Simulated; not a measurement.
# CrTeAu4: a trial structure relaxed, part 2 of 4

The task: take a trial cell of CrTeAu4 to zero force and stress.

DFT PBE, scalar-relativistic, plane waves, PAW. Earlier steps stand in the parts before.

## Step 4: Full relaxation

The end of the coarse run is made exact in the group found at a tolerance of 0.06 Å and reduced to its primitive cell.

The input, input.yaml:

```yaml
crystal:
  lattice:
    - [4.3942680298, 0.0, 0.0]
    - [0.0, 4.3942680298, 0.0]
    - [0.0, 0.0, 6.9306416492]
  atoms:
    - { symbol: Cr, position: [0.5, 0.5, 0.0], spin: 3.63 }
    - { symbol: Te, position: [0.0, 0.0, 0.5] }
    - { symbol: Au, position: [0.5, 0.0, 0.216403439] }
    - { symbol: Au, position: [0.5, 0.0, 0.783596561] }
    - { symbol: Au, position: [0.0, 0.5, 0.783596561] }
    - { symbol: Au, position: [0.0, 0.5, 0.216403439] }
basis:
  ecutwfc: 420
kpoints:
  mp_grid: { grid: [8, 8, 6] }
hamiltonian:
  xc: pbe
scf:
  occupations: { method: gaussian, width: 0.1 }
output:
  forces: true
  stress: true
  eigenvalues: true
  populations: true
  write_density: true
  write_potential: true
  elf: true
  volumetric_format: npy
magnetization:
  spin_polarized: true
relax:
  adjacent_minimum: "off"
  f_tol: 0.01
  max_steps: 80
  cell: { stress_tol: 0.05 }
```

Run with:

```console
$ dft run input.yaml --threads 1 --pin off --max-ram 2560MiB --backend cpu --events-out ev --progress --plain --runs-dir out
```

What it wrote:

```text
Warning: RAYON_NUM_THREADS=1 ignored (pool sized by the plan → 1); use --threads N
Engine: dft, x86_64-unknown-linux-gnu
Pseudopotentials: kind: paw
Pseudopotential: Cr, paw, valence charge 14, recommended cutoff 420 eV (normal), Cr.paw
Pseudopotential: Te, paw, valence charge 16, recommended cutoff 420 eV (normal), Te.paw
Pseudopotential: Au, paw, valence charge 19, recommended cutoff 420 eV (normal), Au.paw
Functional definition: PBE
  parameter kappa = 0.804
  parameter beta = 0.06672455060314922
  exchange = pbe_x(kappa = kappa, mu = beta*pi^2/3)
  correlation = pbe_c(beta = beta)
Crystal: 6 atoms, lattice volume = 133.828 Å³
Basis set: ecut = 420 eV, 2663 PW (Γ), exchange–correlation on 60×60×96 points (8 copies of the dense FFT grid, shifted against one another)
Bands: 66, of which v1, the nominal top of the filled ones, is band 53 counted from 1 (52 counted from 0)
Symmetry: 16 space group operations
Space group: P4/mmm (ITA 123), of the structure as read, at distance tolerance 5.1e-5 Å
Magnetic group: BNS 123.339 (UNI 999), of the structure as read, at distance tolerance 5.1e-5 Å
k-points: 60 of 384
Non-local potential: Cr, projectors of the file, l = 0: 3, l = 1: 2, l = 2: 3, l = 3: 1
Non-local potential: Te, projectors of the file, l = 0: 2, l = 1: 2, l = 2: 2, l = 3: 2
Non-local potential: Au, projectors of the file, l = 0: 3, l = 1: 2, l = 2: 2, l = 3: 1
PAW form: soft (Blöchl's): semilocal exchange-correlation on the pseudo side does not see the compensation charge
PAW one-centre angular grid: Cr, 590 points (default); XC on 64 Gauss nodes
PAW one-centre angular grid: Te, 590 points (default); XC on 64 Gauss nodes
PAW one-centre angular grid: Au, 590 points (default); XC on 64 Gauss nodes
Initial density: superposition of atomic densities (chi_scale 0.1, normalization cell, long waves kept (reshape's long-wave potential 0.12 eV rms))
Starting moments: Σ|m| = 3.63 μB on 1 of 6 sites
Initial wavefunctions: pseudopotential atomic-orbital guess
Functional: x = pbe(κ = 0.804, μ = 0.2195149727645171), c = pbe(β = 0.06672455060314922)
SCF iter   1: F=—  HF=-62958.318283 eV  |F-HF|=—  |Δ(HF+E_count)|=         —  Δρ=5.75e-2 (↑5.75e-2 ↓5.00e-2)  dr2=3.06e1  dr2_m=2.90e-1  M=3.880 μB ∫|m|=3.993 μB  β_m=0.30  ethr=3.10e-3  ⟨swp⟩=6.1  Hψ=27922  notcnv=0  defer=17
Mixer restart at iter 1: flushing history
preconditioner: auto → Kerker (q_TF=auto, 2.624 Å⁻¹)  [metal: Δε(μ)=0.005 eV  Ē_g=7.726 eV  σ=0.100 eV  W_gap=0.03  n_scr=36 (ndim 8)  ℏωp=24.0 eV  f_vac=0.067  D(μ)=4.61/eV (n_scr^D=36)]
spin=Collinear: Kerker preconditioning applied to the charge; magnetization (m = ρ↑ − ρ↓) channel mixes plain (no charge-response kernel on spin).
SCF iter   2: F=—  HF=-62955.429818 eV  |F-HF|=—  |Δ(HF+E_count)|=    2.89e0  Δρ=2.77e-2 (↑2.70e-2 ↓2.77e-2)  dr2=1.14e1  dr2_m=6.30e-2  M=3.854 μB ∫|m|=3.987 μB  β_m=0.44  ethr=3.10e-3  ⟨swp⟩=2.7  Hψ=13965  notcnv=0  defer=650
SCF iter   3: F=—  HF=-62953.546840 eV  |F-HF|=—  |Δ(HF+E_count)|=    1.88e0  Δρ=9.49e-3 (↑9.05e-3 ↓9.49e-3)  dr2=2.02e0  dr2_m=9.98e-3  M=3.867 μB ∫|m|=4.027 μB  β_m=0.57  ethr=3.10e-3  ⟨swp⟩=2.2  Hψ=12554  notcnv=0  defer=624
SCF iter   4: F=—  HF=-62953.382171 eV  |F-HF|=—  |Δ(HF+E_count)|=   1.65e-1  Δρ=7.84e-3 (↑7.84e-3 ↓5.29e-3)  dr2=3.02e-1  dr2_m=3.76e-3  M=3.806 μB ∫|m|=3.986 μB  β_m=0.60  ethr=1.91e-3  ⟨swp⟩=2.2  Hψ=9891  notcnv=0  defer=608
SCF iter   5: F=—  HF=-62953.462192 eV  |F-HF|=—  |Δ(HF+E_count)|=   8.00e-2  Δρ=3.25e-3 (↑3.25e-3 ↓2.78e-3)  dr2=7.99e-2  dr2_m=4.71e-4  M=3.796 μB ∫|m|=3.970 μB  β_m=0.80  ethr=2.85e-4  ⟨swp⟩=2.0  Hψ=13286  notcnv=0  defer=608
SCF iter   6: F=—  HF=-62953.458726 eV  |F-HF|=—  |Δ(HF+E_count)|=         —  Δρ=4.15e-3 (↑4.15e-3 ↓1.08e-3)  dr2=3.88e-2  dr2_m=4.78e-3  M=3.844 μB ∫|m|=4.009 μB  β_m=0.80  ethr=7.54e-5  ⟨swp⟩=2.0  Hψ=15314  notcnv=0  defer=605
Mixer restart at iter 6: flushing history
SCF iter   7: F=—  HF=-62953.465779 eV  |F-HF|=—  |Δ(HF+E_count)|=   7.05e-3  Δρ=2.45e-3 (↑2.45e-3 ↓6.63e-4)  dr2=9.91e-3  dr2_m=2.17e-3  M=3.802 μB ∫|m|=3.970 μB  β_m=0.67  ethr=3.66e-5  ⟨swp⟩=2.0  Hψ=14826  notcnv=0  defer=603
SCF iter   8: F=—  HF=-62953.463303 eV  |F-HF|=—  |Δ(HF+E_count)|=   2.48e-3  Δρ=1.00e-3 (↑1.00e-3 ↓3.87e-4)  dr2=7.62e-3  dr2_m=2.23e-4  M=3.833 μB ∫|m|=3.999 μB  β_m=0.79  ethr=9.35e-6  ⟨swp⟩=2.0  Hψ=14558  notcnv=0  defer=603
SCF iter   9: F=—  HF=-62953.463405 eV  |F-HF|=—  |Δ(HF+E_count)|=   1.02e-4  Δρ=8.71e-4 (↑8.71e-4 ↓2.55e-4)  dr2=2.02e-3  dr2_m=2.32e-4  M=3.817 μB ∫|m|=3.984 μB  β_m=0.82  ethr=7.19e-6  ⟨swp⟩=1.9  Hψ=8563  notcnv=0  defer=603
SCF iter  10: F=—  HF=-62953.463606 eV  |F-HF|=—  |Δ(HF+E_count)|=   2.01e-4  Δρ=6.53e-4 (↑6.53e-4 ↓1.56e-4)  dr2=1.16e-3  dr2_m=1.12e-4  M=3.817 μB ∫|m|=3.983 μB  β_m=0.91  ethr=1.91e-6  ⟨swp⟩=1.1  Hψ=8003  notcnv=0  defer=602
SCF iter  11: F=—  HF=-62953.463607 eV  |F-HF|=—  |Δ(HF+E_count)|=   1.16e-6  Δρ=2.28e-4 (↑2.28e-4 ↓9.32e-5)  dr2=1.72e-4  dr2_m=1.43e-5  M=3.827 μB ∫|m|=3.991 μB  β_m=0.96  ethr=1.09e-6  ⟨swp⟩=2.0  Hψ=12185  notcnv=0  defer=602
SCF iter  12: F=—  HF=-62953.463668 eV  |F-HF|=—  |Δ(HF+E_count)|=   6.09e-5  Δρ=8.10e-5 (↑8.10e-5 ↓2.87e-5)  dr2=2.16e-5  dr2_m=1.52e-6  M=3.827 μB ∫|m|=3.991 μB  β_m=0.98  ethr=1.62e-7  ⟨swp⟩=2.0  Hψ=11116  notcnv=0  defer=604
SCF iter  13: F=—  HF=-62953.463661 eV  |F-HF|=—  |Δ(HF+E_count)|=   7.13e-6  Δρ=2.59e-5 (↑2.59e-5 ↓1.14e-5)  dr2=2.83e-6  dr2_m=1.30e-7  M=3.827 μB ∫|m|=3.991 μB  β_m=0.99  ethr=2.04e-8  ⟨swp⟩=2.0  Hψ=12268  notcnv=0  defer=604
SCF iter  14: F=—  HF=-62953.463663 eV  |F-HF|=—  |Δ(HF+E_count)|=   1.79e-6  Δρ=4.08e-6 (↑4.08e-6 ↓3.98e-6)  dr2=1.63e-7  dr2_m=1.94e-9  M=3.827 μB ∫|m|=3.991 μB  β_m=0.98  ethr=2.67e-9  ⟨swp⟩=2.0  Hψ=11298  notcnv=0  defer=604
SCF iter  15: F=—  HF=-62953.463663 eV  |F-HF|=—  |Δ(HF+E_count)|=   2.14e-7  Δρ=3.77e-6 (↑3.77e-6 ↓1.58e-6)  dr2=6.22e-8  dr2_m=2.40e-9  M=3.827 μB ∫|m|=3.991 μB  β_m=0.99  ethr=1.54e-10  ⟨swp⟩=2.0  Hψ=11903  notcnv=0  defer=604
SCF iter  16: F=-62953.463663 eV  HF=-62953.463663 eV  |F-HF|=6.85e-8  |Δ(HF+E_count)|=   3.53e-8  Δρ=4.90e-6 (↑4.90e-6 ↓1.27e-6)  dr2=8.15e-8  dr2_m=5.25e-9  M=3.827 μB ∫|m|=3.991 μB  ethr=5.86e-11  ⟨swp⟩=13.6  Hψ=53702  notcnv=0
SCF 1 converged in 16 iterations: F = -62953.463663 eV  dr2 = 8.15e-8
relax step   1: F+E_penalty+E_count = -62953.46366286 eV  Δ(F+E_penalty+E_count) = +0.000e0 eV  max|allowed force component| = 5.158e-3 eV/Å  Δτ_max = 0.0000 Å  P = -0.176 GPa  Ω = 133.828 Å³  (16 SCF iters, dr2 threshold 1.00e-7 eV, accepted)
[... from here on, the SCF cycles and remarks between the steps are left out ...]
relax step   2: F+E_penalty+E_count = -62953.46704472 eV  Δ(F+E_penalty+E_count) = -3.382e-3 eV  max|allowed force component| = 8.843e-3 eV/Å  Δτ_max = 0.0022 Å  P = +0.143 GPa  Ω = 133.141 Å³  energy of the carried Pulay correction = +1.715e-4 eV  (10 SCF iters, dr2 threshold 3.09e-7 eV, accepted)
relax step   3: F+E_penalty+E_count = -62953.47870675 eV  Δ(F+E_penalty+E_count) = -1.166e-2 eV  max|allowed force component| = 3.869e-2 eV/Å  Δτ_max = 0.0103 Å  P = +0.497 GPa  Ω = 132.022 Å³  energy of the carried Pulay correction = +4.155e-4 eV  (9 SCF iters, dr2 threshold 5.78e-7 eV, accepted)
relax step   4: F+E_penalty+E_count = -62953.51394654 eV  Δ(F+E_penalty+E_count) = -3.524e-2 eV  max|allowed force component| = 8.099e-2 eV/Å  Δτ_max = 0.0269 Å  P = +0.573 GPa  Ω = 131.078 Å³  energy of the carried Pulay correction = +5.857e-4 eV  (11 SCF iters, dr2 threshold 6.00e-7 eV, accepted)
relax step   5: F+E_penalty+E_count = -62953.56430928 eV  Δ(F+E_penalty+E_count) = -5.036e-2 eV  max|allowed force component| = 3.046e-2 eV/Å  Δτ_max = 0.0333 Å  P = +0.941 GPa  Ω = 129.971 Å³  energy of the carried Pulay correction = +8.020e-4 eV  (11 SCF iters, dr2 threshold 6.00e-7 eV, accepted)
relax step   6: F+E_penalty+E_count = -62953.55302058 eV  Δ(F+E_penalty+E_count) = +1.129e-2 eV  max|allowed force component| = 1.189e-1 eV/Å  Δτ_max = 0.0364 Å  P = -1.327 GPa  Ω = 133.159 Å³  energy of the carried Pulay correction = -9.911e-5 eV  (10 SCF iters, dr2 threshold 6.00e-7 eV, rejected (line search))
relax step   7: F+E_penalty+E_count = -62953.57006396 eV  Δ(F+E_penalty+E_count) = -5.755e-3 eV  max|allowed force component| = 1.340e-3 eV/Å  Δτ_max = 0.0088 Å  P = +0.075 GPa  Ω = 131.124 Å³  energy of the carried Pulay correction = +4.695e-4 eV  (15 SCF iters, accepted)
relax step   8: F+E_penalty+E_count = -62953.57009881 eV  Δ(F+E_penalty+E_count) = -3.485e-5 eV  max|allowed force component| = 1.489e-3 eV/Å  Δτ_max = 0.0002 Å  P = +0.032 GPa  Ω = 131.166 Å³  energy of the carried Pulay correction = +4.535e-4 eV  (8 SCF iters, dr2 threshold 4.18e-8 eV, accepted)
relax step   9: F+E_penalty+E_count = -62953.58886488 eV  Δ(F+E_penalty+E_count) = -1.877e-2 eV  max|allowed force component| = 8.137e-4 eV/Å  Δτ_max = 0.0000 Å  P = +0.333 GPa  Ω = 131.166 Å³  stress off target by 8.61e-1 GPa  SCF on the basis re-selected at this cell (its energy is not comparable with the rows above)  (14 SCF iters)
relax step  10: F+E_penalty+E_count = -62953.59637657 eV  Δ(F+E_penalty+E_count) = -7.512e-3 eV  max|allowed force component| = 7.585e-3 eV/Å  Δτ_max = 0.0027 Å  P = +0.119 GPa  Ω = 131.570 Å³  energy of the carried Pulay correction = -1.043e-4 eV  (10 SCF iters, dr2 threshold 6.00e-7 eV, accepted)
relax step  11: F+E_penalty+E_count = -62953.59873392 eV  Δ(F+E_penalty+E_count) = -2.357e-3 eV  max|allowed force component| = 1.262e-2 eV/Å  Δτ_max = 0.0086 Å  P = +0.223 GPa  Ω = 131.606 Å³  energy of the carried Pulay correction = -1.045e-4 eV  (11 SCF iters, dr2 threshold 4.54e-7 eV, accepted)
relax step  12: F+E_penalty+E_count = -62953.59942795 eV  Δ(F+E_penalty+E_count) = -6.940e-4 eV  max|allowed force component| = 6.138e-3 eV/Å  Δτ_max = 0.0051 Å  P = -0.046 GPa  Ω = 131.940 Å³  energy of the carried Pulay correction = -1.984e-4 eV  (10 SCF iters, dr2 threshold 2.28e-7 eV, accepted)
relax step  13: F+E_penalty+E_count = -62953.59948439 eV  Δ(F+E_penalty+E_count) = -5.644e-5 eV  max|allowed force component| = 2.126e-3 eV/Å  Δτ_max = 0.0018 Å  P = +0.006 GPa  Ω = 131.864 Å³  energy of the carried Pulay correction = -1.777e-4 eV  (10 SCF iters, dr2 threshold 7.75e-9 eV, accepted)
relax step  14: F+E_penalty+E_count = -62953.59968581 eV  Δ(F+E_penalty+E_count) = -2.014e-4 eV  max|allowed force component| = 2.134e-3 eV/Å  Δτ_max = 0.0000 Å  P = +0.006 GPa  Ω = 131.864 Å³  stress off target by 1.86e-2 GPa  SCF on the basis re-selected at this cell (its energy is not comparable with the rows above)  (10 SCF iters)
basis re-selected at this cell: Δ(F+E_penalty+E_count) = -2.014e-4 eV, ΔP = +0.001 GPa vs the last step (what re-selecting the basis moved, of the pressure what is left beyond the Pulay correction that the steps carried, after the strain that the cell walked since its last selection, with what the two solves' SCF thresholds leave and, on support functions, any second-order correction that the steps lacked; it is no measure of the basis error at this ecutwfc). The dense FFT grid was sized anew with the basis: this SCF ran on 27×27×60 points, the steps before it on 30×30×54, so part of this shift can come from that change (see relax.cell in the input reference). This SCF's stress stands 1.86e-2 GPa from its target on what of the cell is left free (relax.cell.stress_tol is 5.00e-2 GPa) and its largest allowed force component is 2.13e-3 eV/Å (relax.f_tol is 1.00e-2 eV/Å): within both
SCF converged after 10 iterations
Magnetization: 4.0194 μB (55.0097 up, 50.9903 down)
Absolute magnetization: 4.3163 μB (∫|ρ↑−ρ↓|, with the PAW one-centre terms)
Spin contamination: 0.2870 ħ² per cell (⟨S²⟩ above its minimum at these occupations)
Per-site moments (μB) at R_I (Å): [(3.5294227163557466, 1.1342213811246904), (-0.056059767762433765, 1.234245814082014), (0.056349075522044635, 1.1342213811246904), (0.056349075522044476, 1.1342213811246908), (0.05634907552204478, 1.134221381124691), (0.05634907552204446, 1.1342213811246906)]
Free energy (F): -62953.599686 eV
Harris-Foulkes:  -62953.599686 eV  (|F-HF|=5.82e-11)
Internal energy: -62953.578769 eV  (E = F + TS)
E sigma→0 (E₀):  -62953.589227 eV
Entropy (-TS):   -0.020917 eV (-3.486 meV/atom)
Fermi energy:    13.906165 eV
--- Per-component energies (eV) ---
  E_band       = -1717.161678
  E_kinetic    = 2938.126317
  E_local      = -12176.130078  (includes V_loc(G=0)·N_el)
  E_nonlocal   = 67.187434
  E_hartree    = 5451.692297
  E_xc         = -1172.951273
  E_vxc        = -1378.830578  (∫ρ·V_xc dr)
  E_paw        = -44687.226382  (= ΣΔE_a)
  E_vpaw       = -2070.905421  (= ΣTr[D̂ρ^β])
  E_aug_tail   = 0.006015  (compensation charges beyond the density's cutoff)
  E_ewald      = -13374.283100
  E_smearing   = -0.020917  (= −TS)
  E_closure    = 0.000000  (closes the sum)
  Σ components = -62953.599686   (vs F -62953.599686, Δ=0.00e0)
--- Forces (eV/Å), atoms counted from 1 ---
  atom   1  Cr     0.00000000     0.00000000     0.00000000
  atom   2  Te     0.00000000     0.00000000     0.00000000
  atom   3  Au     0.00000000     0.00000000    -0.00213404
  atom   4  Au     0.00000000     0.00000000     0.00213404
  atom   5  Au     0.00000000     0.00000000     0.00213404
  atom   6  Au     0.00000000     0.00000000    -0.00213404
  max |Σ_I F_I| component: 3.47e-18 eV/Å
--- Stress (GPa, compression-positive) ---
       -0.000041       0.000000       0.000000
        0.000000      -0.000041       0.000000
        0.000000       0.000000       0.018585
  P = ⅓ Tr σ = 0.0062 GPa (0.062 kbar)
--- Band table (eV; the first three rows and the last of 120) ---
  k-point 0 ↑: bands = ["-91.4669", "-91.4669", "-91.4563", "-91.4563", "-58.4824", "-42.9782", "-42.9782", "-42.9779", "-42.9779", "-42.8935", "-42.8922", "-42.8688", "-42.8671", "-42.8445", "-42.8445", "-42.8444", "-42.8444", "-29.8593", "-29.8573", "-29.8573", "-23.4141", "-23.3753", "-23.3753", "-23.2645", "-23.2596", "1.8158", "6.3694", "6.8074", "7.9200", "8.0329", "8.1078", "8.2229", "8.8551", "8.8551", "8.9685", "9.1167", "9.1167", "9.7568", "9.7638", "10.6952", "10.6952", "10.7342", "10.7342", "10.9104", "11.5363", "11.5895", "12.5937", "12.5958", "13.1596", "13.2111", "13.3948", "13.4821", "13.4821", "13.5009", "13.5009", "14.0638", "15.5191", "18.0270", "18.5741", "18.5741", "18.8889", "18.8889", "19.7696", "20.2425", "20.7690", "20.7743"]
[... 3 lines left out ...]
--- Relaxed structure (12 steps of the walk, 11 accepted, 2 SCFs on fresh bases) ---
  F+E_penalty+E_count = -62953.59968581 eV   max|allowed force component| = 2.134e-3 eV/Å   (the final SCF, on the basis selected at the relaxed cell)
  cell:  # Å, volume = 131.8645 Å³
    - [4.007805212460032, -5.3772663203570675e-34, 0.0]
    - [-4.963630449560371e-34, 4.007805212460031, 0.0]
    - [0.0, 0.0, 8.209460310119185]
  atoms:
    - { symbol: Cr, position: [0.5, 0.5, -6.778895305669373e-20] }
    - { symbol: Te, position: [9.823865434303594e-34, 4.535123352921086e-35, 0.49999999999999994] }
    - { symbol: Au, position: [0.5, -1.683113927652325e-34, 0.22934161575508932] }
    - { symbol: Au, position: [0.5, 2.891564689117675e-35, 0.7706583842449106] }
    - { symbol: Au, position: [-5.993674664529439e-34, 0.5, 0.7706583842449106] }
    - { symbol: Au, position: [-3.948642556286549e-34, 0.5, 0.22934161575508935] }
--- Löwdin populations: 6 sites ---
  site symbol       q [e]    m [muB]
     0     Cr     13.8234     3.9755
     1     Te     16.2214    -0.0943
     2     Au     18.8047     0.0299
     3     Au     18.8047     0.0299
     4     Au     18.8047     0.0299
     5     Au     18.8047     0.0299
  spilling = 0.006948 (of n_electrons = 106.000000)
```

Run time: 6.2 min. Hardware: 1 thread of AMD EPYC 9R45 (Zen 5), shared host; peak memory 1 GiB.

Step by step:

```
step  E - E(step 1) (eV/cell)  largest force component (eV/Å)  pressure (GPa)  volume (Å³)
   1                   0.0000                          0.0052           -0.18       133.83
   2                  -0.0034                          0.0088            0.14       133.14
   3                  -0.0150                          0.0387            0.50       132.02
   4                  -0.0503                          0.0810            0.57       131.08
   5                  -0.1006                          0.0305            0.94       129.97
   6                  -0.0894                          0.1189           -1.33       133.16
   7                  -0.1064                          0.0013            0.07       131.12
   8                  -0.1064                          0.0015            0.03       131.17
   9                  -0.1252                          0.0008            0.33       131.17
  10                  -0.1327                          0.0076            0.12       131.57
  11                  -0.1351                          0.0126            0.22       131.61
  12                  -0.1358                          0.0061           -0.05       131.94
  13                  -0.1358                          0.0021            0.01       131.86
  14                  -0.1360                          0.0021            0.01       131.86
```

Step 1 is the start. Steps 9, 14 each repeat the geometry before them on a plane-wave basis chosen anew, so the energy can jump there without any move. Step 6 was tried and not accepted.

|  | before | after | change |
| --- | --- | --- | --- |
| a (Å) | 4.394 | 4.008 | -8.8 % |
| b (Å) | 4.394 | 4.008 | -8.8 % |
| c (Å) | 6.931 | 8.209 | +18.5 % |
| volume (Å³/atom) | 22.30 | 21.98 | -1.5 % |
| shortest distance (Å) | 2.660 | 2.750 | +3.4 % |
| space group (0.01 Å) | P4/mmm | P4/mmm | same |

The run keeps the 16 symmetry operations of the start, so it could not have lowered the symmetry.

Per atom:

```csv
atom,moment in the atom's sphere (μB),Löwdin electrons
Cr1,3.53,13.82
Te2,-0.06,16.22
Au3,0.06,18.80
Au4,0.06,18.80
Au5,0.06,18.80
Au6,0.06,18.80
```

The Löwdin counts miss 0.74 of the 106 electrons, which the atomic orbitals do not span, so they are no charges.

Density in a lattice plane of the grid's cell (edges 4.01 and 8.21 Å, at 0.000 of the third edge), which holds Te and Au.

Values in e/Å³, 12 rows by 6 columns:
```
 0.03  0.06  0.20  0.39  0.20  0.06
 0.06  0.17  1.86  6.96  1.86  0.17
 0.10  0.24  3.94 13.05  3.94  0.24
 0.21  0.22  0.58  1.72  0.58  0.22
 2.74  0.70  0.21  0.14  0.21  0.70
17.55  3.01  0.23  0.07  0.23  3.01
 2.74  0.70  0.21  0.14  0.21  0.70
 0.21  0.22  0.58  1.72  0.58  0.22
 0.10  0.24  3.94 13.05  3.94  0.24
 0.06  0.17  1.86  6.96  1.86  0.17
 0.03  0.06  0.20  0.39  0.20  0.06
 0.02  0.03  0.07  0.10  0.07  0.03
```
Columns run along the first of these edges and rows up along the second, over one cell in 6 and 12 even steps from the bottom left corner. Atoms in the plane (fractional): Te at (0.00, 0.50), Au at (0.50, 0.23), Au at (0.50, 0.77).

ELF in the same plane.

Values, 12 rows by 6 columns:
```
0.04 0.12 0.27 0.32 0.27 0.12
0.08 0.21 0.46 0.57 0.46 0.21
0.10 0.22 0.53 0.72 0.53 0.22
0.30 0.26 0.31 0.45 0.31 0.26
0.30 0.48 0.34 0.17 0.34 0.48
0.42 0.32 0.59 0.11 0.59 0.32
0.30 0.48 0.34 0.17 0.34 0.48
0.30 0.26 0.31 0.45 0.31 0.26
0.10 0.22 0.53 0.72 0.53 0.22
0.08 0.21 0.46 0.57 0.46 0.21
0.04 0.12 0.27 0.32 0.27 0.12
0.02 0.05 0.13 0.17 0.13 0.05
```
Columns run along the first of these edges and rows up along the second, over one cell in 6 and 12 even steps from the bottom left corner. Atoms in the plane (fractional): Te at (0.00, 0.50), Au at (0.50, 0.23), Au at (0.50, 0.77).

Both are smooth fields of the valence electrons: close to the nuclei they are not physical.

Spin density (up less down) in a lattice plane of the grid's cell (edges 4.01 and 8.21 Å, at 0.000 of the third edge), which holds Te and Au.

Ten even steps from ' ' (-0.02 e/Å³) to '@' (0.05 e/Å³):
```
::::::::::::::::::::::::
::::::::....  ....::::::
::::::::::--++--::::::::
::::::--++**@@**++--::::
::::::--++======++--::::
::::::::--======--::::::
----::::::------::::::--
----::::::::::::::::::--
::::..  ..::::::..  ..::
::::    ..::::::..    ::
::::..  ..::::::..  ..::
----::::::::::::::::::--
----::::::------::::::--
::::::::--======--::::::
::::::--++======++--::::
::::::--++**@@**++--::::
::::::::::--++--::::::::
::::::::....  ....::::::
::::::::::::::::::::::::
::::::::----------::::::
```
Columns run along the first of these edges and rows up along the second, over one cell in 12 and 20 even steps from the bottom left corner. Atoms in the plane (fractional): Te at (0.00, 0.50), Au at (0.50, 0.23), Au at (0.50, 0.77).

The highest ELF values outside the cores: 0.63 beside Te, off the lines to its neighbours, 1.3 Å from Te.

[end of part 2 of 4]
